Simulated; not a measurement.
# LuVO4 (I4_1/amd): melt, quench and glass, part 4 of 4

What does a liquid and a glass of the formula of LuVO4 (I4_1/amd) look like? Random packing, a short run at 3794 K, a quench and a relaxation.

DFT PBE, scalar-relativistic, plane waves, PAW. The steps go on from the part before.

### 17 The glass on a finer mesh

Contents of input.yaml:

```yaml
crystal:
  lattice:
    - [6.9942856788, 0.0, 0.0]
    - [0.0, 6.9942856788, 0.0]
    - [0.0, 0.0, 6.9942856788]
  atoms:
    - { symbol: Lu, position: [0.6156194928, 0.5502645436, 0.787770099] }
    - { symbol: Lu, position: [0.9018438438, 0.6932271136, 0.320294813] }
    - { symbol: Lu, position: [0.9698162906, 0.2337646573, 0.0693169589] }
    - { symbol: Lu, position: [0.8696732494, 0.16499135, 0.5200486586] }
    - { symbol: O, position: [0.4340209816, 0.28895343, 0.8298696152] }
    - { symbol: O, position: [0.5508326683, 0.9316258509, 0.7591616671] }
    - { symbol: O, position: [0.5955919272, 0.6368850796, 0.4689687792] }
    - { symbol: O, position: [0.9329500279, 0.6495182954, 0.9886751459] }
    - { symbol: O, position: [0.2169895684, 0.0981565482, 0.5357459182] }
    - { symbol: O, position: [0.2669046754, 0.6346812119, 0.7707790201] }
    - { symbol: O, position: [0.9157329744, 0.3869041335, 0.3240948846] }
    - { symbol: O, position: [0.8964875586, -0.0009109738, 0.2420592024] }
    - { symbol: O, position: [0.210997431, 0.6587991005, 0.3003678888] }
    - { symbol: O, position: [0.4680867912, 0.9346262536, 0.2295007679] }
    - { symbol: O, position: [0.829452824, 0.3190736611, 0.7917860236] }
    - { symbol: O, position: [0.5571072001, 0.5861841384, 0.0882473224] }
    - { symbol: O, position: [0.935000598, 0.7941210599, 0.6178620534] }
    - { symbol: O, position: [0.1591006353, 0.9958643903, 0.901387405] }
    - { symbol: O, position: [0.5690501483, 0.2373633396, 0.4453635912] }
    - { symbol: O, position: [0.2730214886, 0.2760822525, 0.1761256191] }
    - { symbol: V, position: [0.072955054, 0.7573111775, 0.821491011] }
    - { symbol: V, position: [0.3779325988, 0.1405226521, 0.338785602] }
    - { symbol: V, position: [0.4453410636, 0.6858883105, 0.2785488596] }
    - { symbol: V, position: [0.3643100883, 0.0769492399, 0.7586644952] }
basis:
  ecutwfc: 420
kpoints:
  mp_grid: { grid: [2, 2, 2] }
hamiltonian:
  xc: pbe
scf:
  occupations: { method: gaussian, width: 0.05 }
  n_extra_bands: 168
output:
  forces: true
  stress: true
  eigenvalues: true
  populations: true
  dos: { projected: true, de: 0.05 }
  bader: true
  write_density: true
  write_potential: true
  elf: true
  volumetric_format: npy
```

Command:

```sh
dft run input.yaml --threads 8 --pin off --max-ram 14336MiB --backend cpu --events-out ev --progress --plain --runs-dir out
```

The program printed:

```text
Warning: RAYON_NUM_THREADS=8 ignored (pool sized by the plan → 8); use --threads N
Lu: projections on atomic orbitals take those of the free atom [Kr 4d10] 4f14 5s2 5p6 5d1 6s2, of charge +0.00 (hamiltonian.pseudopotentials.projection_atoms); the dataset's partial waves leave at most 5.1e-5 of an orbital's norm unspanned inside its sphere
scf.n_extra_bands = 168 over 124 filled bands (N_el = 248.0): the run solves 292 bands
Engine: dft, aarch64-unknown-linux-gnu
Pseudopotentials: kind: paw
Pseudopotential: Lu, paw, valence charge 25, recommended cutoff 420 eV (normal), Lu.paw
Pseudopotential: O, paw, valence charge 6, recommended cutoff 420 eV (normal), O.paw
Pseudopotential: V, paw, valence charge 13, recommended cutoff 420 eV (normal), V.paw
Functional definition: PBE
  parameter kappa = 0.804
  parameter beta = 0.06672455060314922
  exchange = pbe_x(kappa = kappa, mu = beta*pi^2/3)
  correlation = pbe_c(beta = beta)
Crystal: 24 atoms, lattice volume = 342.161 Å³
Basis set: ecut = 420 eV, 6667 PW (Γ), exchange–correlation on 96×96×96 points (8 copies of the dense FFT grid, shifted against one another)
Bands: 292, of which v1, the nominal top of the filled ones, is band 124 counted from 1 (123 counted from 0)
Symmetry: 1 space group operations
Space group: P1 (ITA 1), of the structure as read, at distance tolerance 7.0e-5 Å
k-points: 8
Non-local potential: Lu, projectors of the file, l = 0: 3, l = 1: 2, l = 2: 2, l = 3: 3
Non-local potential: O, projectors of the file, l = 0: 2, l = 1: 2, l = 2: 1
Non-local potential: V, projectors of the file, l = 0: 3, l = 1: 2, l = 2: 3, l = 3: 1
PAW form: soft (Blöchl's): semilocal exchange-correlation on the pseudo side does not see the compensation charge
PAW one-centre angular grid: Lu, 590 points (default); XC on 64 Gauss nodes
PAW one-centre angular grid: O, 110 points (default); XC on 64 Gauss nodes
PAW one-centre angular grid: V, 590 points (default); XC on 64 Gauss nodes
Initial density: superposition of atomic densities (neutral atoms: chi_scale 0, normalization atom), corrected by the library's trained network
Initial wavefunctions: pseudopotential atomic-orbital guess
Functional: x = pbe(κ = 0.804, μ = 0.2195149727645171), c = pbe(β = 0.06672455060314922)
SCF iter   1: F=—  HF=-79685.013839 eV  |F-HF|=—  |Δ(HF+E_count)|=         —  Δρ=5.39e-3  dr2=1.21e-1  ethr=1.77e-3  ⟨swp⟩=5.6  Hψ=11547  notcnv=0  defer=1109
preconditioner: auto → Resta (q_TF=auto, 2.586 Å⁻¹)  ε∞=2.3  [insulator: Δε(μ)=2.219 eV  Ē_g=25.108 eV  σ=0.050 eV  W_gap=1.00  n_scr=92 (ndim 8)  ℏωp=29.0 eV  f_vac=0.147  D(μ)=0.00/eV (n_scr^D=0)  ε∞_Penn≈2.3]
SCF iter   2: F=—  HF=-79684.981613 eV  |F-HF|=—  |Δ(HF+E_count)|=   3.22e-2  Δρ=4.53e-3  dr2=6.63e-2  ethr=4.88e-5  ⟨swp⟩=3.0  Hψ=3802  notcnv=0  defer=1281
SCF iter   3: F=—  HF=-79684.976437 eV  |F-HF|=—  |Δ(HF+E_count)|=   5.18e-3  Δρ=2.97e-3  dr2=3.35e-2  ethr=2.67e-5  ⟨swp⟩=2.0  Hψ=1754  notcnv=0  defer=1281
SCF iter   4: F=—  HF=-79684.973360 eV  |F-HF|=—  |Δ(HF+E_count)|=   3.08e-3  Δρ=1.21e-3  dr2=5.69e-3  ethr=1.35e-5  ⟨swp⟩=2.0  Hψ=1723  notcnv=0  defer=1281
SCF iter   5: F=—  HF=-79684.972682 eV  |F-HF|=—  |Δ(HF+E_count)|=   6.78e-4  Δρ=5.48e-4  dr2=1.28e-3  ethr=2.29e-6  ⟨swp⟩=2.0  Hψ=1994  notcnv=0  defer=1281
SCF iter   6: F=—  HF=-79684.972647 eV  |F-HF|=—  |Δ(HF+E_count)|=   3.44e-5  Δρ=3.72e-4  dr2=5.57e-4  ethr=5.18e-7  ⟨swp⟩=2.0  Hψ=1851  notcnv=0  defer=1281
SCF iter   7: F=—  HF=-79684.972626 eV  |F-HF|=—  |Δ(HF+E_count)|=   2.16e-5  Δρ=1.47e-4  dr2=6.99e-5  ethr=2.25e-7  ⟨swp⟩=2.0  Hψ=1696  notcnv=0  defer=1281
SCF iter   8: F=—  HF=-79684.973215 eV  |F-HF|=—  |Δ(HF+E_count)|=   5.89e-4  Δρ=8.52e-5  dr2=2.34e-5  ethr=2.82e-8  ⟨swp⟩=2.0  Hψ=3299  notcnv=0  defer=1279
SCF iter   9: F=—  HF=-79684.973225 eV  |F-HF|=—  |Δ(HF+E_count)|=   9.81e-6  Δρ=4.27e-5  dr2=6.29e-6  ethr=9.42e-9  ⟨swp⟩=2.0  Hψ=1736  notcnv=0  defer=1279
SCF iter  10: F=—  HF=-79684.973226 eV  |F-HF|=—  |Δ(HF+E_count)|=   1.56e-6  Δρ=2.15e-5  dr2=1.61e-6  ethr=2.53e-9  ⟨swp⟩=2.0  Hψ=1776  notcnv=0  defer=1279
SCF iter  11: F=—  HF=-79684.973227 eV  |F-HF|=—  |Δ(HF+E_count)|=   5.48e-7  Δρ=1.11e-5  dr2=4.22e-7  ethr=6.50e-10  ⟨swp⟩=2.0  Hψ=1995  notcnv=0  defer=1279
SCF iter  12: F=—  HF=-79684.973227 eV  |F-HF|=—  |Δ(HF+E_count)|=   4.46e-7  Δρ=1.28e-5  dr2=6.26e-7  ethr=1.70e-10  ⟨swp⟩=2.1  Hψ=2012  notcnv=0  defer=1279
SCF iter  13: F=—  HF=-79684.973227 eV  |F-HF|=—  |Δ(HF+E_count)|=   3.50e-8  Δρ=6.31e-6  dr2=1.58e-7  ethr=1.70e-10  ⟨swp⟩=2.1  Hψ=2020  notcnv=0  defer=1279
SCF iter  14: F=-79684.973227 eV  HF=-79684.973227 eV  |F-HF|=1.34e-8  |Δ(HF+E_count)|=   2.46e-8  Δρ=2.21e-6  dr2=1.26e-8  ethr=4.03e-11  ⟨swp⟩=20.6  Hψ=25510  notcnv=0
SCF 1 converged in 14 iterations: F = -79684.973227 eV  dr2 = 1.26e-8
SCF converged after 14 iterations
Free energy (F): -79684.973227 eV
Harris-Foulkes:  -79684.973227 eV  (|F-HF|=1.34e-8)
Internal energy: -79684.973227 eV  (E = F + TS)
E sigma→0 (E₀):  -79684.973227 eV
Fermi energy:    8.142465 eV
--- Per-component energies (eV) ---
  E_band       = -1603.320913
  E_kinetic    = 5810.025964
  E_local      = -42748.620346  (includes V_loc(G=0)·N_el)
  E_nonlocal   = 2870.907846
  E_hartree    = 17793.328374
  E_xc         = -2573.188572
  E_vxc        = -3197.279118  (∫ρ·V_xc dr)
  E_paw        = -36461.495908  (= ΣΔE_a)
  E_vpaw       = 74.954453  (= ΣTr[D̂ρ^β])
  E_aug_tail   = 0.039907  (compensation charges beyond the density's cutoff)
  E_ewald      = -24375.970492
  E_smearing   = -0.000000  (= −TS)
  E_closure    = -0.000000  (closes the sum)
  Σ components = -79684.973227   (vs F -79684.973227, Δ=0.00e0)
--- Forces (eV/Å), atoms counted from 1 ---
  atom   1  Lu     0.13500279    -0.14594693    -0.09534548
  atom   2  Lu    -0.04318435     0.03105818    -0.59775639
  atom   3  Lu     0.04867437     0.12654386    -0.24498160
  atom   4  Lu     0.07763248    -0.03366094    -0.20442875
  atom   5  O     -0.16029857     0.24234021    -0.12690966
  atom   6  O     -0.20486158    -0.14177702    -0.07138671
  atom   7  O     -0.02609576     0.11715389     0.31244791
  atom   8  O     -0.09114690    -0.04045450    -0.06133925
  atom   9  O      0.03935280    -0.01128164    -0.03189838
  atom  10  O      0.18004714    -0.02189132    -0.00772332
  atom  11  O     -0.06949854    -0.22842335     0.19650478
  atom  12  O     -0.04504596     0.02503245     0.48738535
  atom  13  O     -0.08391698    -0.16146731     0.31212470
  atom  14  O     -0.05664290     0.08330856    -0.13884971
  atom  15  O      0.02283249    -0.02661860    -0.04895599
  atom  16  O     -0.04363164     0.09281004     0.02432786
  atom  17  O     -0.08392667     0.18638890     0.25342281
  atom  18  O      0.06370639    -0.06192384    -0.04643722
  atom  19  O     -0.11365812     0.04095709     0.16236915
  atom  20  O     -0.09810816     0.00834723     0.08144916
  atom  21  V     -0.08077342     0.01023400    -0.07398879
  atom  22  V      0.08603907    -0.05265500    -0.07108520
  atom  23  V      0.41107632     0.02937947    -0.19503702
  atom  24  V      0.13642395    -0.06749476     0.18610045
  max |Σ_I F_I| component: 4.13e-5 eV/Å
--- Stress (GPa, compression-positive) ---
        0.236720       2.194576      -1.357353
        2.194576       0.442397       2.115569
       -1.357353       2.115569      -0.055801
  P = ⅓ Tr σ = 0.2078 GPa (2.078 kbar)
--- Band table (eV; the first three rows and the last of 8) ---
  k-point 0: bands = ["-57.4602", "-57.3985", "-57.2224", "-57.1784", "-47.1367", "-46.5205", "-46.3477", "-46.2937", "-31.4925", "-31.4303", "-31.3989", "-31.3737", "-31.3659", "-31.2852", "-31.2235", "-31.2061", "-31.1501", "-31.1332", "-31.1089", "-31.0835", "-17.9716", "-17.9377", "-17.8027", "-17.5364", "-17.4529", "-17.3646", "-17.2632", "-17.2437", "-17.2020", "-17.1796", "-16.9847", "-16.9442", "-10.8363", "-10.4825", "-10.3210", "-9.9798", "-9.7923", "-9.6816", "-9.6205", "-9.4511", "-9.3571", "-9.2574", "-9.2245", "-9.1614", "-9.0985", "-8.3136", "-7.8818", "-7.5904", "2.1845", "2.3259", "2.4488", "2.4796", "2.5857", "2.6669", "2.7517", "2.9217", "3.0615", "3.1115", "3.1459", "3.2131", "3.2940", "3.3514", "3.4011", "3.5296", "3.6065", "3.6356", "3.7488", "3.8272", "3.9043", "3.9751", "4.0495", "4.0854", "4.1191", "4.1519", "4.1728", "4.2199", "4.2864", "4.3216", "4.3681", "4.4129", "4.5353", "4.6109", "4.6534", "4.6705", "4.7081", "4.7296", "4.7674", "4.7833", "4.8090", "4.8270", "4.8486", "4.8672", "4.9063", "4.9124", "4.9356", "4.9484", "4.9616", "4.9773", "5.0103", "5.0367", "5.0450", "5.0665", "5.1254", "5.1413", "5.1500", "5.2201", "5.2743", "5.3565", "5.4328", "5.5255", "5.6207", "5.7627", "5.8104", "5.8269", "5.9285", "5.9930", "6.1373", "6.2241", "6.2946", "6.6630", "6.7517", "6.8226", "6.8986", "7.1591", "9.1192", "9.4925", "9.6580", "9.6927", "9.7705", "9.8245", "10.0778", "10.2806", "10.7345", "10.7936", "11.0481", "11.1508", "11.2315", "11.4324", "11.4961", "11.6743", "11.8908", "11.9133", "11.9532", "12.1888", "12.4286", "13.2568", "13.3675", "13.7060", "13.7615", "13.7868", "14.0132", "14.1409", "14.2678", "14.4667", "14.5609", "14.6727", "14.8174", "14.8698", "15.0883", "15.4072", "15.8181", "16.0170", "16.1778", "16.3100", "16.6676", "16.8908", "17.1920", "17.3392", "17.4384", "17.5966", "18.0541", "18.1986", "18.4166", "18.6562", "18.7989", "19.1518", "19.2647", "19.6409", "19.6509", "19.9557", "20.0282", "20.3496", "20.5758", "20.9403", "21.0940", "21.4308", "21.6205", "21.9240", "22.1623", "22.4116", "22.4888", "22.6983", "23.0992", "23.1749", "23.4254", "23.4756", "23.7705", "24.0370", "24.1582", "24.3478", "24.4293", "24.7411", "24.7544", "25.0468", "25.2441", "25.3810", "25.4907", "25.8133", "25.9042", "26.1369", "26.2827", "26.3926", "26.6630", "26.7085", "26.8339", "26.9847", "27.0215", "27.2376", "27.4719", "27.6535", "27.9326", "27.9830", "27.9922", "28.4502", "28.5360", "28.8244", "28.9202", "29.1796", "29.3093", "29.5136", "29.5520", "29.6994", "29.9803", "30.0794", "30.1808", "30.2917", "30.4879", "30.9729", "31.0488", "31.2478", "31.5293", "31.6658", "31.7999", "32.1362", "32.1913", "32.4578", "32.5229", "32.5992", "32.8502", "32.9645", "33.1721", "33.2422", "33.3666", "33.5295", "33.7882", "33.8874", "34.0392", "34.3813", "34.4579", "34.5296", "34.7123", "34.8424", "34.8858", "35.0857", "35.2007", "35.3136", "35.5147", "35.6131", "35.8264", "35.8919", "36.0345", "36.1377", "36.3869", "36.5045", "36.6190", "36.7593", "36.8595", "37.0374", "37.1411", "37.2908", "37.4660", "37.5435", "37.7727", "37.8098", "37.8923", "38.0336", "38.0998", "38.3044", "38.3570", "38.4717", "38.5898", "38.8130"]
[... 3 lines left out ...]
--- Löwdin populations: 24 sites ---
  site symbol       q [e]
     0     Lu     23.8134
     1     Lu     23.9240
     2     Lu     23.8648
     3     Lu     23.8876
     4      O      6.4476
     5      O      6.5250
     6      O      6.6035
     7      O      6.5756
     8      O      6.6628
     9      O      6.5119
    10      O      6.6233
    11      O      6.6887
    12      O      6.5186
    13      O      6.5911
    14      O      6.7118
    15      O      6.5446
    16      O      6.6164
    17      O      6.6527
    18      O      6.5255
    19      O      6.4971
    20      V     11.6380
    21      V     11.6345
    22      V     11.6284
    23      V     11.6431
  spilling = 0.002703 (of n_electrons = 248.000000)
--- Bader charges: 24 sites ---
  site symbol  charge [e]  shift [e]
     0     Lu      2.2488     0.0012
     1     Lu      2.2026     0.0016
     2     Lu      2.1513     0.0020
     3     Lu      2.1660     0.0017
     4      O     -0.9089     0.0046
     5      O     -0.9291     0.0045
     6      O     -1.1169     0.0031
     7      O     -1.0865     0.0037
     8      O     -1.1278     0.0025
     9      O     -0.9280     0.0045
    10      O     -1.3113     0.0022
    11      O     -1.3491     0.0014
    12      O     -0.9928     0.0046
    13      O     -1.0090     0.0047
    14      O     -1.3773     0.0011
    15      O     -1.0390     0.0041
    16      O     -1.1479     0.0032
    17      O     -1.1270     0.0021
    18      O     -1.0089     0.0042
    19      O     -0.9441     0.0046
    20      V      2.1531     0.0120
    21      V      2.1607     0.0127
    22      V      2.1796     0.0129
    23      V      2.1417     0.0109
  estimated error of the sums over rays = 4.7e-4 e
```

Wall time 50 s (8 threads of Arm Neoverse V1, shared host); peak memory 2.9 GiB.

Result: volume 14.257 Å³/atom, pressure 0.21 GPa, mesh gap 1.93 eV.

Counts of states by energy window, in eV from the valence-band top:

| from | to | total | O 2p | Lu 4f | V 3d |
| --- | --- | --- | --- | --- | --- |
| -7 | -6 | 0.00 | 0.00 | 0.00 | 0.00 |
| -6 | -5 | 2.00 | 1.35 | 0.00 | 0.53 |
| -5 | -4 | 21.81 | 14.46 | 0.28 | 5.44 |
| -4 | -3 | 30.30 | 16.02 | 9.01 | 3.51 |
| -3 | -2 | 60.06 | 15.13 | 41.72 | 1.54 |
| -2 | -1 | 25.62 | 18.99 | 4.13 | 0.79 |
| -1 | 0 | 12.21 | 10.18 | 0.79 | 0.24 |
| 0 | 1 | 0.00 | 0.00 | 0.00 | 0.00 |
| 1 | 2 | 2.00 | 0.41 | 0.00 | 1.45 |
| 2 | 3 | 12.00 | 3.08 | 0.01 | 8.16 |
| 3 | 4 | 9.96 | 2.65 | 0.00 | 6.11 |
| 4 | 5 | 14.10 | 3.89 | 0.01 | 7.80 |

Density in a lattice plane of the grid's cell (edges 6.99 and 6.99 Å, at 0.771 of the third edge), which holds Lu and O and V.

Values in e/Å³, 12 rows by 12 columns:
```
 0.13  0.26  0.31  0.18  0.17  0.57  4.68  6.00  0.65  0.05  0.04  0.08
 0.99  2.86  0.52  0.14  0.08  0.17  0.82  1.04  0.21  0.04  0.09  0.26
 3.01  9.26  1.72  0.85  0.40  0.10  0.11  0.15  0.08  0.04  0.11  0.32
 0.57  1.77  1.55  6.11  2.76  0.25  0.28  1.57  1.20  0.15  0.08  0.15
 0.07  0.15  0.85  4.47  2.10  0.27  1.67 22.56 15.59  0.68  0.07  0.06
 0.03  0.04  0.13  0.34  0.24  0.12  1.26 15.85 11.04  0.61  0.15  0.07
 0.07  0.02  0.02  0.04  0.12  0.33  0.38  0.77  0.66  0.69  1.33  0.42
 0.13  0.02  0.01  0.06  0.52  2.48  1.26  0.19  0.22  2.14  6.66  1.58
 0.11  0.03  0.02  0.10  0.73  3.00  1.37  0.16  0.13  0.98  3.04  0.82
 0.05  0.04  0.07  0.28  2.56  2.07  0.41  0.08  0.05  0.14  0.26  0.15
 0.04  0.12  0.25  1.13 12.88  8.99  0.60  0.23  0.07  0.04  0.04  0.04
 0.07  0.25  0.50  0.55  3.81  2.76  2.30  2.52  0.36  0.04  0.02  0.03
```
Columns run along the first of these edges and rows up along the second, over one cell in 12 and 12 even steps from the bottom left corner. Atoms in the plane (fractional): Lu at (0.62, 0.55), O at (0.55, 0.93), O at (0.27, 0.63), O at (0.83, 0.32), V at (0.36, 0.08).

ELF in the same plane.

Ten even steps from ' ' (0.01) to '@' (0.87):
```
  ..--****++::....::--%%##==##@@@@++..          
    ....::::..    ..++@@%%**##@@%%==    ..::::..
..--==--..        ..==%%@@@@@@@@##::    ::----..
==##%%%%--..----..    --**%%##++::      ::--::..
**%%%%##--==%%%%**--    ....            ..::::::
==####++--##%%%%@@##--    ..::--::..    ........
  ::::::##%%==++@@@@==  ::**%%%%%%++..          
    ..++%%%%**##@@@@--..**@@@@@@@@%%==          
    ..++%%@@@@@@@@**....##@@@@@@@@@@==          
      ::++**##**==..    ++@@@@@@@@##::..::::..  
..      ......      ......++##%%**--::++####++--
==..            --**####--........::##@@@@@@%%**
**::        ..==##@@@@@@%%++..  ::##@@##**%%@@%%
**::        --**%%@@%%%%@@##::  --%%@@##++%%@@%%
==..        ..==##%%%%%%@@##::  ::##@@@@@@@@%%##
..            ..::--++####++..    ==##%%%%%%**==
            ..++##**++::....      ..--++++==--..
    ::--::..--%%%%%%%%==..::::::      ......    
  ::==++++::::##%%%%##====##%%##==..            
  ::++####==..==%%##====%%%%@@@@%%==            
```
Columns run along the first of these edges and rows up along the second, over one cell in 24 and 20 even steps from the bottom left corner. Atoms in the plane (fractional): Lu at (0.62, 0.55), O at (0.55, 0.93), O at (0.27, 0.63), O at (0.83, 0.32), V at (0.36, 0.08).

Both are smooth fields of the valence electrons: close to the nuclei they are not physical.

The highest ELF values outside the cores: 0.86 beside O, off the lines to its neighbours, 0.6 Å from O; 0.85 in the shell around O, 0.6 Å from O.

### 18 Results

What follows sums up all 4 parts.

```
                                quantity                                     value
                          liquid: length                         240 steps of 2 fs
liquid: temperature, first and last step                           3636 and 3133 K
        liquid: temperature, second half          mean 3438 K, from 2228 to 4935 K
   liquid: potential energy, second half  +373 meV/atom from this run's first step
                          quench: length                         240 steps of 2 fs
quench: temperature, first and last step                            3636 and 527 K
        quench: temperature, second half           mean 1325 K, from 520 to 2535 K
   quench: potential energy, second half  -264 meV/atom from this run's first step
                      glass over crystal                             +230 meV/atom
            volume of glass over crystal                                     1.087
      gap on the mesh, glass and crystal                          1.93 eV, 2.90 eV
```

In words: Liquid: Against a set 3794 K the second half averages 3438 K with a spread of 582 K (in equilibrium 24 atoms would scatter by about 632 K, over a far longer run). Over the second half O atoms stand 1.3 Å (root mean square) from where they began, and the farthest move is 2.7 Å. Quench: The set-point goes from 3794 to 300 K in 480 fs, and the last tenth of the run averages 686 K. Such a rate, of order 10^16 K/s, is far beyond any furnace or quench, and the atoms lag the set-point. Over the second half O atoms stand 1.0 Å (root mean square) from where they began, and the farthest move is 1.9 Å. The glass lies 230 meV/atom above the crystal at +8.7 % in volume. It was relaxed at the zone centre and read on a 2×2×2 mesh, where it is no exact minimum (largest force component 0.60 eV/Å), and it is one small sample. The runs last under a picosecond at the zone centre alone, so the structures keep a memory of the random packing. Spin–orbit coupling is left out.
